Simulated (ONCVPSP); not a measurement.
# Pseudopotential generation for selenium: ONCV, PBE

Do these settings give a usable potential? It is generated, then checked for transferability, scattering, ghosts and hardness.

Method: ONCVPSP 4.0.1.1 (patched build), PBE, scalar-relativistic.

**1. Starting point**

Typed settings, in words:

* element: selenium (Se, Z = 34)
* type: optimised norm-conserving Vanderbilt (ONCV)
* frozen core: [Ar] 3d10
* valence charge: 6
* reference configuration: 4s2 4p4
* partial waves: 4s: rc 1.50 bohr, ncon 3, nbas 6, qcut 4.9 1/bohr, 1 projector; 4p: rc 2.05 bohr, ncon 4, nbas 8, qcut 3.2 1/bohr, 2 projectors, debl 1.5 Ha; d scattering state at 0.21 Ha: rc 2.20 bohr, ncon 4, nbas 8, qcut 4.9 1/bohr, 2 projectors, debl 3.7 Ha
* local potential: polynomial inside 1.08 bohr (lpopt 5, dvloc0 1 Ha)
* core correction: polynomial model core, fcfact 0.7

The nodes and maxima of the atom's own shells, from an earlier all-electron run, set the scale for the radii.

All-electron outer shells of the reference configuration (PBE, scalar-relativistic, ld1.x):

```csv
shell,level (eV),outermost node (bohr),outermost maximum (bohr)
3p,-152.98,0.21,0.50
3d,-53.12,–,0.45
4s,-17.29,0.70,1.51
4p,-6.51,0.74,1.82
```

**2. Generation**

Input file Se.dat:

```
# ATOM AND REFERENCE CONFIGURATION
# atsym  z   nc   nv     iexc    psfile
  Se 34.00    6    2        4      upf
#
#   n    l    f
    1    0    2.00
    2    0    2.00
    2    1    6.00
    3    0    2.00
    3    1    6.00
    3    2   10.00
    4    0    2.00
    4    1    4.00
#
# PSEUDOPOTENTIAL AND OPTIMIZATION
# lmax
    2
#
#   l,   rc,      ep,       ncon, nbas, qcut
    0    1.50    0.00    3    6    4.90
    1    2.05    0.00    4    8    3.20
    2    2.20    0.21    4    8    4.90
#
# LOCAL POTENTIAL
# lloc, lpopt,  rc(5),   dvloc0
    4    5    1.08    1.00
#
# VANDERBILT-KLEINMAN-BYLANDER PROJECTORs
# l, nproj, debl
    0    1    2.90
    1    2    1.50
    2    2    3.70
#
# MODEL CORE CHARGE
# icmod, fcfact, rcfact
    1    0.70    0.00
#
# LOG DERIVATIVE ANALYSIS
# epsh1, epsh2, depsh
   -2.00    5.00    0.02
#
# OUTPUT GRID
# rlmax, drl
    6.00    0.01
#
# TEST CONFIGURATIONS
# ncnf
    4
# nvcnf
#   n    l    f
    2
    4    0    2.00
    4    1    3.00
#
    2
    4    0    2.00
    4    1    2.00
#
    2
    4    0    2.00
    4    1    1.00
#
    2
    4    0    0.00
    4    1    6.00
#
```

On the command line:

```
$ oncvpsp.x < Se.dat > Se.out
```

The output, Se.out (without the consistency checks and plot data):

```text
ONCVPSP  (Optimized Norm-Conservinng Vanderbilt PSeudopotential)
scalar-relativistic version 4.0.1.1, modified

#   n    l    f        energy (Ha)
    1    0    2.00    -4.5955541E+02
    2    0    2.00    -5.9063462E+01
    2    1    6.00    -5.1949331E+01
    3    0    2.00    -7.8464607E+00
    3    1    6.00    -5.6219110E+00
    3    2   10.00    -1.9523039E+00
    4    0    2.00    -6.3530042E-01
    4    1    4.00    -2.3929200E-01

Reference configufation results
  iterations    24
  all-electron total energy (Ha)   -2.42996348D+03

Begin loop to  construct optimized pseudo wave functions
and semi-local pseudopoentials for all angular momenta

Calculating optimized projector #   1

 for l=   0

    Fraction of norm inside rc  0.358117
    Optimizing pswf for qcut=   4.91 a_B^-1,  ecut=  12.06 Ha
    Residual kinetic energy error=  4.76D-04 Ha

    Energy error per electron        Cutoff
         Ha          eV             Ha
         0.01000     0.27211        8.09
         0.00100     0.02721       11.14
         0.00010     0.00272       28.60
         0.00001     0.00027       50.99

   Wellstate for l =  1  n =  6
     eigenvalue =   1.2607
     asymptotic potential =   1.7607
     half-point radius =  5.1246

Calculating optimized projector #   1

 for l=   1

    Fraction of norm inside rc  0.463953
    Optimizing pswf for qcut=   3.19 a_B^-1,  ecut=   5.09 Ha
    Residual kinetic energy error=  5.70D-04 Ha

    Energy error per electron        Cutoff
         Ha          eV             Ha
         0.01000     0.27211        2.79
         0.00100     0.02721        4.24
         0.00010     0.00272       36.71
         0.00001     0.00027       48.24

Calculating optimized projector #   2

 for l=   1

    Fraction of norm inside rc  0.110071
    Optimizing pswf for qcut=   3.19 a_B^-1,  ecut=   5.09 Ha
    Residual kinetic energy error=  1.05D-03 Ha

    Energy error per electron        Cutoff
         Ha          eV             Ha
         0.01000     0.27211        3.54
         0.00100     0.02721        6.20
         0.00010     0.00272       17.75
         0.00001     0.00027       44.57

   Wellstate for l =  2  n =  4
     eigenvalue =   0.2100
     asymptotic potential =   0.7100
     half-point radius =  5.9215

   Wellstate for l =  2  n =  7
     eigenvalue =   3.9100
     asymptotic potential =   4.4100
     half-point radius =  4.2430

Calculating optimized projector #   1

 for l=   2

    Fraction of norm inside rc  0.147593
    Optimizing pswf for qcut=   4.89 a_B^-1,  ecut=  11.96 Ha
    Residual kinetic energy error=  9.62D-06 Ha

    Energy error per electron        Cutoff
         Ha          eV             Ha
         0.01000     0.27211        2.99
         0.00100     0.02721        5.61
         0.00010     0.00272        8.66
         0.00001     0.00027       12.09

Calculating optimized projector #   2

 for l=   2

    Fraction of norm inside rc  0.139840
    Optimizing pswf for qcut=   4.89 a_B^-1,  ecut=  11.96 Ha
    Residual kinetic energy error=  1.59D-03 Ha

    Energy error per electron        Cutoff
         Ha          eV             Ha
         0.01000     0.27211        8.10
         0.00100     0.02721       13.22
         0.00010     0.00272       54.51
         0.00001     0.00027       64.63

Construct Vanderbilt / Kleinmman-Bylander projectors

B matrix Hermiticity error, ll=   1
   1   2   -7.4576E-05

  Orthonormal projector coefficients  5.4207E+00  8.0837E-01

B matrix Hermiticity error, ll=   2
   1   2    7.8166E-05

  Orthonormal projector coefficients  3.2359E+00  3.0180E-01

Model core correction analysis
  based on d2Exc/dn_idn_j

d2excae - all-electron derivatives

   -2.578563D-02   -1.644561D-02
   -1.748553D-02   -1.184147D-02

d2excps - pseudofunction derivatives with no core correction

   -3.281521D-02   -1.956453D-02
   -2.065923D-02   -1.304111D-02

rms 2nd derivative error    4.202801E-03

Polynomial model core charge

d2excps - pseudofunction derivatives with core correction

   -2.640179D-02   -1.640309D-02
   -1.744297D-02   -1.154700D-02

rms 2nd derivative error    3.427768E-04

Pseudoatom total energy   -9.436833

Diagnostic tests using Vanderbilt-Kleinman-Bylander pseudopotentials
  1 or more projectors used as specified by nproj input data

   l    rcore       rmatch      e in        delta e   norm test  slope test

   0   1.5010595   1.5466349  -0.6353004   0.0000119   1.0000142   1.0005714

   1   2.0610612   2.1236395  -0.2392920  -0.0000012   1.0000299   1.0000411
   1   2.0610612   2.1236395   1.2607080   0.0000016   1.0001836   1.0001836

   2   2.2012465   2.2680811   0.2100000   0.0000037   1.0000359   1.0000359
   2   2.2012465   2.2680811   3.9100000   0.0000722   1.0001169   1.0001169

 Testing for bound ghosts
   n   l    E NL Schr. Eq   E Basis Diag.   E Cutoff

       0                       -0.993550     33.52  WARNING - GHOST(-)
   1   0       -0.635289       -0.629449     33.52

   2   1       -0.239293       -0.236070     70.98

 Testing for highly-localized positive-energy ghosts
       l    <radius>/rc     E Basis Diag.   E Cutoff

Test configuration 0

   n   l     f        eae           eps        diff
   1   0  2.0000 -459.55540933
   2   0  2.0000  -59.06346228
   2   1  6.0000  -51.94933099
   3   0  2.0000   -7.84646070
   3   1  6.0000   -5.62191104
   3   2 10.0000   -1.95230395
   4   0  2.0000   -0.63530042   -0.63528854    1.19D-05
   4   1  4.0000   -0.23929200   -0.23929318   -1.17D-06

    Total energies and differences
      AE_ref= -2.42996348D+03  AE_tst= -2.42996348D+03  dif=  0.00D+00
      PS_ref= -9.43683329D+00  PS_tst= -9.43683329D+00  dif= -3.55D-15
      PSP excitation error=  3.55D-15

Test configuration 1

psatom: WARNING lschvkbb convergence error n,l,iter=   1   0  52
ea(ii),et,emin,emax -9.747557E-01 -9.828573E-01 -9.828573E-01 -9.828573E-01
run_config: WARNING for fully non-local PS atom, stg. 1
 WARNING no output for configuration 2

Test configuration 2

psatom: WARNING lschvkbb convergence error n,l,iter=   1   0  27
ea(ii),et,emin,emax -9.617026E-01 -9.777192E-01 -9.777192E-01 -9.777192E-01
run_config: WARNING for fully non-local PS atom, stg. 1
 WARNING no output for configuration 3

Test configuration 3

psatom: WARNING lschvkbb convergence error n,l,iter=   1   0  19
ea(ii),et,emin,emax -9.561988E-01 -9.810921E-01 -9.810921E-01 -9.810921E-01
run_config: WARNING for fully non-local PS atom, stg. 1
 WARNING no output for configuration 4

Test configuration 4

psatom: WARNING lschvkbb convergence error n,l,iter=   1   0  32
ea(ii),et,emin,emax -6.700317E-01 -6.719420E-01 -6.719420E-01 -6.719420E-01
run_config: WARNING for fully non-local PS atom, stg. 1
 WARNING no output for configuration 5
```

It took 3.9 s on 1 thread of Neoverse-N1, shared host.

All-electron and pseudo partial waves u(r) = r·R(r), from the program's wave files:

```csv
r (bohr),4s AE,4s PS,4p AE,4p PS
0.110,0.2283,0.0078,0.1865,0.0071
0.220,0.0428,0.0242,-0.0298,0.0278
0.330,-0.3006,0.0560,-0.2505,0.0603
0.440,-0.4022,0.1071,-0.3099,0.1030
0.550,-0.2941,0.1780,-0.2419,0.1546
0.660,-0.0855,0.2660,-0.1092,0.2139
0.770,0.1451,0.3664,0.0443,0.2788
0.880,0.3555,0.4725,0.1934,0.3460
0.990,0.5278,0.5768,0.3259,0.4118
1.100,0.6577,0.6714,0.4372,0.4736
1.210,0.7477,0.7486,0.5266,0.5302
1.320,0.8034,0.8025,0.5955,0.5815
1.430,0.8309,0.8308,0.6460,0.6271
1.540,0.8357,0.8357,0.6804,0.6649
1.650,0.8230,0.8230,0.7011,0.6921
1.760,0.7973,0.7972,0.7102,0.7067
1.870,0.7623,0.7623,0.7098,0.7091
1.980,0.7212,0.7212,0.7019,0.7019
2.090,0.6765,0.6765,0.6880,0.6880
2.200,0.6300,0.6300,0.6696,0.6696
2.310,0.5831,0.5831,0.6478,0.6477
2.420,0.5370,0.5370,0.6235,0.6235
2.530,0.4923,0.4924,0.5975,0.5975
2.640,0.4497,0.4497,0.5706,0.5706
2.750,0.4095,0.4095,0.5432,0.5432
2.860,0.3718,0.3718,0.5157,0.5157
```

Densities times 4π (e/bohr³); a dash where the program caps the true core:

```csv
r (bohr),pseudo valence,true core,model core
0.110,0.02689,–,30.14
0.330,0.1912,–,28.73
0.550,0.5252,–,23.19
0.770,0.977,28.35,14.35
0.990,1.371,7.25,6.256
1.210,1.533,1.912,1.909
1.430,1.444,0.5397,0.5397
1.650,1.201,0.1625,0.1625
1.870,0.9076,0.05147,0.05147
2.090,0.643,0.01692,0.01692
2.310,0.442,0.005718,0.005718
2.530,0.2989,0.001975,0.001975
2.750,0.2004,0.0006929,0.0006929
```

**3. The configuration tests of the same run**

4 tests gave no usable energy difference (4s2 4p3; 4s2 4p2; 4s2 4p1; 4s0 4p6).

**4. Scattering by logarithmic derivatives**

Taken from the files of the generation run. The phase is arctan(r·R′/R) of the radial function R, unwrapped, with energies in Ha. A pole is an energy at which the radial function vanishes at the test radius. The pseudo phase is shifted by a multiple of π to meet the all-electron one at the reference energy. Levels narrower than the energy grid can be missing from the poles. The last column is the largest difference on the grid between −0.5 and +0.5 Ha.

```tsv
channel	radius (bohr)	reference (Ha)	poles AE	poles PS	window around the reference with phases within 0.05 rad (Ha)	largest difference near zero (rad)
s	1.52	-0.64	2.84	-0.99, 2.88	above -0.9	0.007
p	2.09	-0.24	1.00	1.00	below 3.0	0.000
d	2.23	0.21	-1.94, 1.94	1.92	above -1.8	0.004
```

Phases (rad) along the scan:

```csv
E (Ha),s AE,s PS,d AE,d PS
-1.98,0.600,3.688,0.957,-1.853
-1.62,0.290,3.365,-1.871,-1.889
-1.26,-0.132,2.938,-1.931,-1.940
-0.90,-0.554,-0.520,-2.013,-2.020
-0.54,-0.868,-0.867,-2.156,-2.160
-0.18,-1.073,-1.068,-2.459,-2.462
0.18,-1.208,-1.201,-3.187,-3.187
0.54,-1.302,-1.295,-4.010,-4.012
0.90,-1.371,-1.364,-4.377,-4.380
1.26,-1.424,-1.417,-4.546,-4.550
1.62,-1.467,-1.460,-4.646,-4.651
1.98,-1.502,-1.497,-4.721,-4.725
2.34,-1.533,-1.529,-4.787,-4.792
2.70,-1.561,-1.557,-4.863,-4.868
3.06,-1.586,-1.584,-4.973,-4.978
3.42,-1.610,-1.611,-5.198,-5.203
3.78,-1.634,-1.637,-5.928,-5.929
4.14,-1.659,-1.665,-7.106,-7.108
4.50,-1.684,-1.697,-7.488,-7.494
4.86,-1.712,-1.733,-7.630,-7.638
```

**5. Convergence and ghost test**

From the same output: the cutoffs (Ha) at which the residual kinetic energy of the hardest occupied pseudo-wave falls to 1 and 0.1 mHa per electron are 11 Ha and 37 Ha.

The program's own ghost test: GHOST(-) flagged for s at -27.0 eV; no localised positive-energy state flagged.

Cutoff (Ha) at which the first wave of each channel reaches a given error (Ha per electron):

```csv
error,s,p,d
1.0e-02,8.1,2.8,3.0
3.2e-03,9.6,3.5,4.2
1.0e-03,11.1,4.2,5.6
3.2e-04,13.6,12.8,7.1
1.0e-04,28.6,36.7,8.7
3.2e-05,37.5,44.4,10.3
1.0e-05,51.0,48.2,12.1
```

**6. Results**

| quantity | value |
| --- | --- |
| cutoffs for 1 and 0.1 mHa per electron, occupied waves | 11 Ha and 37 Ha |
| bound ghosts | s at -27.04 eV |
| GHOST(+) flags | none at low energy |
| configuration tests | no usable energy difference |
| largest phase difference near zero energy, channels read | 0.007 rad |
| rms error of d²Exc/dn², without and with the model core | 4.20 and 0.34 mHa |

What this shows: A bound ghost (s) makes it unfit for use: electrons can fall into a state that the atom doesn't have. Of the tests 4 gave no usable energy difference, which is a warning in itself. The potential is soft on the atom at that tolerance: the looser tolerance needs 11 Ha. The tighter tolerance needs 37 Ha, and converged work needs a cutoff nearer that. At the looser tolerance the 4s wave is the slowest; 4p needs 4 Ha. Near zero energy the phases of the channels with partial waves agree within 0.007 rad. The pseudo curves have a pole with no partner nearby in the atom's: s at -0.99 Ha. All of this concerns the isolated atom, not yet a solid.
